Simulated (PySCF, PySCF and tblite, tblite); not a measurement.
# C₂H₁₀OP₂Si₂: a path driven as pyramidal inversion, and NMR exchange

How fast is pyramidal inversion in C₂H₁₀OP₂Si₂ (`CO[Si]1(C)P[SiH2]P1`), and when do the exchanging lines merge?

Programs: PySCF 2.14.0 with density-fitted response routines of our own, and tblite 0.8.0. All values are computed, except where a source is named. Atoms count from 0 throughout.

## (1) The molecule as given

17 atoms, charge 0, multiplicity 1; geometry from: force field or distance geometry start.

Bonds of the start (Å): C0–H7 1.10, C0–H8 1.10, C0–H9 1.10, C0–O1 1.41, C3–H10 1.09, C3–H11 1.10, C3–H12 1.08, O1–Si2 1.64, P4–H13 1.42, P4–Si5 2.21, P6–H16 1.41, Si2–C3 1.84, Si2–P4 2.19, Si2–P6 2.19, Si5–H14 1.48, Si5–H15 1.50, Si5–P6 2.21.

## (2) GFN2-xTB relaxation, start minimum

Job settings and geometry (Å):

```
{"job": {"xc": "GFN2-xTB", "basis": "xTB", "kind": "relax"}, "charge": 0, "multiplicity": 1}
C     -1.668500     0.205300     1.811400
O     -0.377700     0.509200     1.329000
Si    -0.018500     0.324600    -0.263100
C     -1.167800     1.117600    -1.463100
P      0.408500    -1.776600    -0.732200
Si     2.353600    -1.208900     0.141200
P      2.079600     0.839600    -0.648700
H     -2.415800     0.881700     1.371200
H     -1.940000    -0.840500     1.623200
H     -1.693100     0.365000     2.899700
H     -1.246300     2.187600    -1.289000
H     -2.182900     0.697400    -1.371400
H     -0.850500     0.968000    -2.481300
H      0.778500    -1.584100    -2.093200
H      3.478000    -1.900900    -0.517400
H      2.351600    -1.273900     1.635200
H      2.104100     0.501000    -2.012300
```

Command:

```
$ OMP_NUM_THREADS=1 python ens_run.py task.json out
```

The driver reads the study from task.json and runs its stages one after another.

The log of the run:

```text
step      E/eV     max force
  0    -597.27016    2.535
  1    -597.47851    1.480
  2    -597.60611    0.538
  3    -597.64694    0.571
  4    -597.67709    0.422
  5    -597.69883    0.447
  6    -597.71881    0.373
  7    -597.73619    0.487
  8    -597.75160    0.390
  9    -597.76348    0.226
 10    -597.77415    0.345
 11    -597.78626    0.365
 12    -597.79655    0.271
 13    -597.80441    0.196
 14    -597.81193    0.275
 15    -597.82091    0.359
 16    -597.83151    0.365
 17    -597.84089    0.267
 18    -597.84670    0.154
 19    -597.85005    0.196
 20    -597.85349    0.233
 21    -597.85734    0.174
 22    -597.86042    0.132
 23    -597.86293    0.115
 24    -597.86561    0.161
 25    -597.86826    0.166
 26    -597.87025    0.112
 27    -597.87156    0.103
 28    -597.87278    0.095
 29    -597.87459    0.116
 30    -597.87707    0.130
 31    -597.87945    0.120
 32    -597.88106    0.087
 33    -597.88213    0.068
 34    -597.88301    0.070
 35    -597.88387    0.069
 36    -597.88463    0.066
 37    -597.88538    0.062
 38    -597.88642    0.100
 39    -597.88810    0.133
 40    -597.89035    0.129
 41    -597.89249    0.098
 42    -597.89408    0.088
 43    -597.89522    0.081
 44    -597.89615    0.083
 45    -597.89704    0.079
 46    -597.89787    0.090
 47    -597.89877    0.078
 48    -597.89989    0.101
 49    -597.90120    0.108
 50    -597.90241    0.091
 51    -597.90347    0.090
 52    -597.90450    0.072
 53    -597.90538    0.066
 54    -597.90596    0.043
 55    -597.90641    0.040
 56    -597.90684    0.052
 57    -597.90741    0.071
 58    -597.90809    0.067
 59    -597.90867    0.050
 60    -597.90909    0.054
 61    -597.90944    0.049
 62    -597.90981    0.045
 63    -597.91026    0.049
 64    -597.91079    0.052
 65    -597.91131    0.053
 66    -597.91179    0.049
 67    -597.91223    0.048
 68    -597.91262    0.048
 69    -597.91296    0.045
 70    -597.91329    0.040
 71    -597.91361    0.042
 72    -597.91390    0.044
 73    -597.91420    0.048
 74    -597.91458    0.050
 75    -597.91509    0.056
 76    -597.91551    0.049
 77    -597.91576    0.026
 78    -597.91587    0.026
 79    -597.91597    0.028
 80    -597.91609    0.028
 81    -597.91624    0.029
 82    -597.91640    0.034
 83    -597.91658    0.031
 84    -597.91676    0.035
 85    -597.91692    0.037
 86    -597.91703    0.026
 87    -597.91712    0.022
 88    -597.91720    0.022
 89    -597.91727    0.025
 90    -597.91734    0.025
 91    -597.91741    0.018
 92    -597.91749    0.018
 93    -597.91755    0.018
 94    -597.91761    0.023
 95    -597.91767    0.021
 96    -597.91774    0.020
 97    -597.91781    0.017
 98    -597.91787    0.016
 99    -597.91791    0.020
100    -597.91795    0.021
101    -597.91801    0.019
102    -597.91806    0.018
103    -597.91811    0.018
104    -597.91816    0.023
105    -597.91825    0.031
106    -597.91841    0.038
107    -597.91865    0.042
108    -597.91893    0.041
109    -597.91919    0.039
110    -597.91937    0.031
111    -597.91951    0.023
112    -597.91962    0.026
113    -597.91970    0.027
114    -597.91977    0.018
115    -597.91983    0.027
116    -597.91989    0.025
117    -597.91994    0.020
118    -597.91997    0.017
119    -597.91999    0.011
120    -597.92002    0.013
121    -597.92004    0.012
122    -597.92006    0.013
123    -597.92008    0.013
124    -597.92011    0.012
125    -597.92014    0.018
126    -597.92017    0.017
127    -597.92020    0.015
128    -597.92022    0.013
129    -597.92025    0.014
130    -597.92027    0.012
131    -597.92029    0.011
132    -597.92032    0.012
133    -597.92034    0.016
134    -597.92037    0.015
135    -597.92040    0.015
136    -597.92043    0.012
137    -597.92046    0.015
138    -597.92049    0.017
139    -597.92051    0.014
140    -597.92053    0.009
141    -597.92055    0.009
142    -597.92056    0.011
143    -597.92058    0.013
144    -597.92060    0.010
145    -597.92062    0.009
146    -597.92063    0.008
147    -597.92064    0.009
148    -597.92065    0.007
149    -597.92066    0.005
150    -597.92066    0.003
151    -597.92067    0.003
152    -597.92067    0.003
153    -597.92067    0.004
154    -597.92067    0.004
155    -597.92068    0.004
156    -597.92068    0.003
157    -597.92068    0.002
```

Relaxing gained 0.651 eV and moved the atoms by 0.51 Å on average (rms).

## (3) Relaxed scan, inversion

Job settings and geometry (Å):

```
{"job": {"xc": "GFN2-xTB", "basis": "xTB", "coordinate": [["t", [13, 2, 5, 4], 0.3333333333333333], ["t", [2, 5, 13, 4], 0.3333333333333333], ["t", [5, 13, 2, 4], 0.3333333333333333]], "kind": "drive"}, "charge": 0, "multiplicity": 1}
C     -1.804775     0.327913     1.842103
O     -0.589544     0.746343     1.287774
Si    -0.028436     0.333519    -0.178021
C     -1.069902     1.019410    -1.625472
P      0.289877    -1.922324    -0.261772
Si     2.461998    -1.281106    -0.129654
P      2.135598     0.958765    -0.034704
H     -2.638933     0.831839     1.349671
H     -1.924560    -0.752235     1.728150
H     -1.796040     0.586021     2.900444
H     -1.236270     2.083211    -1.487979
H     -2.037364     0.527661    -1.666442
H     -0.579777     0.875690    -2.582625
H      0.261745    -2.008936    -1.641245
H      3.247915    -1.707831    -1.288493
H      3.036528    -1.766401     1.124167
H      2.264942     1.160493    -1.396618
```

The log of the run:

```text
point  coordinate     E/eV
  0    -43.700     -597.76096
  1    -29.800     -597.45137
  2    -15.100     -597.20939
  3     -0.100     -597.11716
  4     14.900     -597.18654
  5     29.700     -597.40725
  6     43.500     -597.71105
  7     54.500     -597.89345
```

The highest point is number 3, 14.8 kcal/mol above the first.

## (4) Nudged elastic band, leg 1

Changed since step 3:

```diff
@@ -1,2 +1,2 @@
-{"job": {"xc": "GFN2-xTB", "basis": "xTB", "coordinate": [["t", [13, 2, 5, 4], 0.3333333333333333], ["t", [2, 5, 13, 4], 0.3333333333333333], ["t", [5, 13, 2, 4], 0.3333333333333333]], "kind": "drive"}, "charge": 0, "multiplicity": 1}
+{"job": {"xc": "GFN2-xTB", "basis": "xTB", "kind": "neb"}, "charge": 0, "multiplicity": 1}
 C     -1.804775     0.327913     1.842103
```

The log of the run:

```text
image   E - E0 / eV
  0       0.0000
  1       0.0251
  2       0.2085
  3       0.8037
  4       0.1745
  5       0.0325
  6       0.0208
```

The highest point is number 3, 18.5 kcal/mol above the first.

## (5) Saddle search, leg 1

Job settings and geometry (Å):

```
{"job": {"xc": "GFN2-xTB", "basis": "xTB", "kind": "saddle"}, "charge": 0, "multiplicity": 1}
C     -1.955147     0.346992     1.856610
O     -0.668146     0.704864     1.443536
Si    -0.008338     0.374813     0.004413
C     -1.007288     1.113546    -1.446287
P      0.503885    -1.767884    -0.314506
Si     2.635164    -1.273892    -0.252196
P      2.175697     0.894929     0.225569
H     -2.708262     0.855665     1.251590
H     -2.095364    -0.732197     1.761287
H     -2.065170     0.639824     2.899898
H     -1.135123     2.182984    -1.305345
H     -1.992221     0.659169    -1.498090
H     -0.514570     0.951793    -2.398874
H     -0.165894    -2.936568    -0.476661
H      3.327628    -1.471684    -1.527997
H      3.371942    -1.894227     0.848394
H      2.301209     1.351871    -1.071342
```

The log of the run:

```text
step      E/eV     max force
  0    -597.11703   0.0503
  1    -597.11898   0.1146
  2    -597.11808   0.0220
  3    -597.11915   0.0354
  4    -597.11949   0.0475
  5    -597.11956   0.0122
  6    -597.11962   0.0073
  7    -597.11963   0.0020
lowest wavenumbers (cm-1): -505.8 48.1 68.3 88.4 95.5 109.9
```

Point group C1; 1 imaginary mode, 506i cm⁻¹, carried by H13, P4. Steps downhill from it reached both ends.

## (6) Shieldings, start: BHandHLYP/pcSseg-1

Job settings and geometry (Å):

```
{"job": {"kind": "nmr", "xc": "BHandHLYP", "basis": "pcSseg-1", "pop": false}, "charge": 0, "multiplicity": 1}
C     -1.804775     0.327913     1.842103
O     -0.589544     0.746343     1.287774
Si    -0.028436     0.333519    -0.178021
C     -1.069902     1.019410    -1.625472
P      0.289877    -1.922324    -0.261772
Si     2.461998    -1.281106    -0.129654
P      2.135598     0.958765    -0.034704
H     -2.638933     0.831839     1.349671
H     -1.924560    -0.752235     1.728150
H     -1.796040     0.586021     2.900444
H     -1.236270     2.083211    -1.487979
H     -2.037364     0.527661    -1.666442
H     -0.579777     0.875690    -2.582625
H      0.261745    -2.008936    -1.641245
H      3.247915    -1.707831    -1.288493
H      3.036528    -1.766401     1.124167
H      2.264942     1.160493    -1.396618
```

The log of the run:

```text
coarse grid: 15960 points
cycle   1  E = -1418.9108150298  dE =  7.490e-01  |g| = 6.582e-01  |ddm| = 3.735e+00
cycle   2  E = -1418.8977104408  dE =  1.310e-02  |g| = 7.562e-01  |ddm| = 1.227e+00
cycle   3  E = -1419.0015924738  dE = -1.039e-01  |g| = 7.537e-02  |ddm| = 7.135e-01
cycle   4  E = -1419.0026457951  dE = -1.053e-03  |g| = 3.065e-02  |ddm| = 1.054e-01
cycle   5  E = -1419.0028906521  dE = -2.449e-04  |g| = 4.214e-03  |ddm| = 3.655e-02
cycle   6  E = -1419.0028958517  dE = -5.200e-06  |g| = 1.491e-03  |ddm| = 8.134e-03
final grid: 135048 points
cycle   7  E = -1419.0362440846  dE = -1.106e-05  |g| = 3.246e-03  |ddm| = 1.098e-02
cycle   8  E = -1419.0362446182  dE = -5.335e-07  |g| = 2.891e-03  |ddm| = 4.858e-03
cycle   9  E = -1419.0362465935  dE = -1.975e-06  |g| = 2.983e-04  |ddm| = 2.370e-03
cycle  10  E = -1419.0362466086  dE = -1.511e-08  |g| = 1.162e-04  |ddm| = 3.404e-04
cycle  11  E = -1419.0362466114  dE = -2.795e-09  |g| = 2.966e-05  |ddm| = 1.457e-04
cycle  12  E = -1419.0362466116  dE = -2.137e-10  |g| = 7.011e-06  |ddm| = 4.662e-05
converged SCF energy = -1419.0362466116

GIAO shielding tensors (ppm)
atom      isotropic    diamagn.    paramagn.     s11        s22        s33       span
  0 C      136.274     242.331    -106.058    110.122    114.992    183.708     73.586
  1 O      306.261     400.161     -93.900    250.939    325.594    342.249     91.309
  2 Si     334.264     880.288    -546.024    292.926    305.744    404.121    111.195
  3 C      177.945     255.948     -78.002    165.877    172.770    195.188     29.311
  4 P      541.398     969.926    -428.528    399.505    588.296    636.392    236.887
  5 Si     425.490     879.926    -454.436    394.405    433.646    448.421     54.016
  6 P      532.103     969.308    -437.205    373.577    586.479    636.252    262.675
  7 H       28.467      29.201      -0.734     23.599     26.638     35.164     11.566
  8 H       27.989      29.886      -1.898     23.227     27.221     33.518     10.290
  9 H       27.937      28.068      -0.131     23.276     25.423     35.112     11.836
 10 H       31.539      31.201       0.338     27.398     28.661     38.558     11.159
 11 H       31.405      32.182      -0.777     27.510     29.380     37.323      9.812
 12 H       31.730      32.200      -0.470     27.674     30.002     37.513      9.840
 13 H       30.345      33.221      -2.875     26.764     28.437     35.835      9.071
 14 H       27.346      29.697      -2.351     24.279     24.930     32.830      8.551
 15 H       27.637      29.941      -2.304     24.023     25.009     33.880      9.857
 16 H       30.177      32.717      -2.539     26.935     28.169     35.428      8.492
```

Wall time 86 s (1 thread of Intel Xeon at 2.50GHz, shared host); peak memory 0.9 GiB.

In short: HOMO -7.29 eV, LUMO 0.48 eV; dipole 2.30 D.

[end of part 1 of 2]
